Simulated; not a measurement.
This script drives the program's Python interface.

`relaxed_scan_geh4o.py`
```python
"""One bond of GeH4O held at set lengths while the rest relaxes."""

import logging
import sys
import warnings

import dft as az
import numpy as np

logging.basicConfig(stream=sys.stdout, format="%(levelname)s %(message)s")
log = logging.getLogger("run")
log.setLevel(logging.INFO)


def main() -> None:
    warnings.simplefilter("ignore", az.DeckWarning)

    mol = (
        az.Crystal.molecule()
        .atom("O", [0.5031, -1.3169, 0.4516])
        .atom("Ge", [-0.2874, 0.2229, -0.2027])
        .atom("H", [1.2418, -0.9641, 0.8891])
        .atom("H", [-1.5165, -0.115, -0.961])
        .atom("H", [0.7087, 0.9073, -1.193])
        .atom("H", [-0.6076, 1.2019, 0.9699])
    )

    job = (
        mol.calculation()
        .basis(gaussian="def2-SVP")  # atom-centred Gaussian functions
        .functional("b3lyp")
    )
    symbols = [site.symbol for site in mol.cartesian_sites]
    pairs = [(0, 1), (0, 2), (1, 3), (1, 4), (1, 5)]
    print("held (A)   E (eV)        ", "  ".join(f"{symbols[i]}{i}-{symbols[j]}{j}" for i, j in pairs))
    for length in [1.36, 1.48, 1.6, 1.78, 2.0]:
        r = job.relax(constraints=[az.DistanceConstraint((1, 3), at=length)], force_tolerance=0.02, max_steps=60).run(threads=1).report
        xyz = np.array(r["positions_ang"])
        print(f"{length:6.2f} {r['free_energy_ev']:14.5f}  ", "  ".join(f"{np.linalg.norm(xyz[i] - xyz[j]):.3f}" for i, j in pairs))


if __name__ == "__main__":
    main()
```

It is started by `python relaxed_scan_geh4o.py`. Estimate its wall time and peak memory on 1 thread of Arm Neoverse V2 (shared host).

It took about 51 s, with a peak of 0.2 GiB, for 5 runs of the engine.

```console
$ python relaxed_scan_geh4o.py
held (A)   E (eV)         O0-Ge1  O0-H2  Ge1-H3  Ge1-H4  Ge1-H5
  1.36   -58622.79091   1.795  0.966  1.360  1.549  1.549
  1.48   -58623.10706   1.793  0.966  1.480  1.548  1.548
  1.60   -58623.10367   1.792  0.966  1.600  1.547  1.547
  1.78   -58622.77072   1.789  0.967  1.780  1.546  1.546
  2.00   -58622.13207   1.786  0.967  2.000  1.545  1.545
```

What to keep in mind:
- Total energies depend on the basis set; only differences at equal settings carry meaning.
- The energies are electronic: no zero-point or thermal terms, and the basis set is short of its limit.
- b3lyp holds the VWN-RPA fit, as in Gaussian; the form of ORCA and Turbomole is b3lyp5.
- The script silences the warnings on its input, which a real study should read.
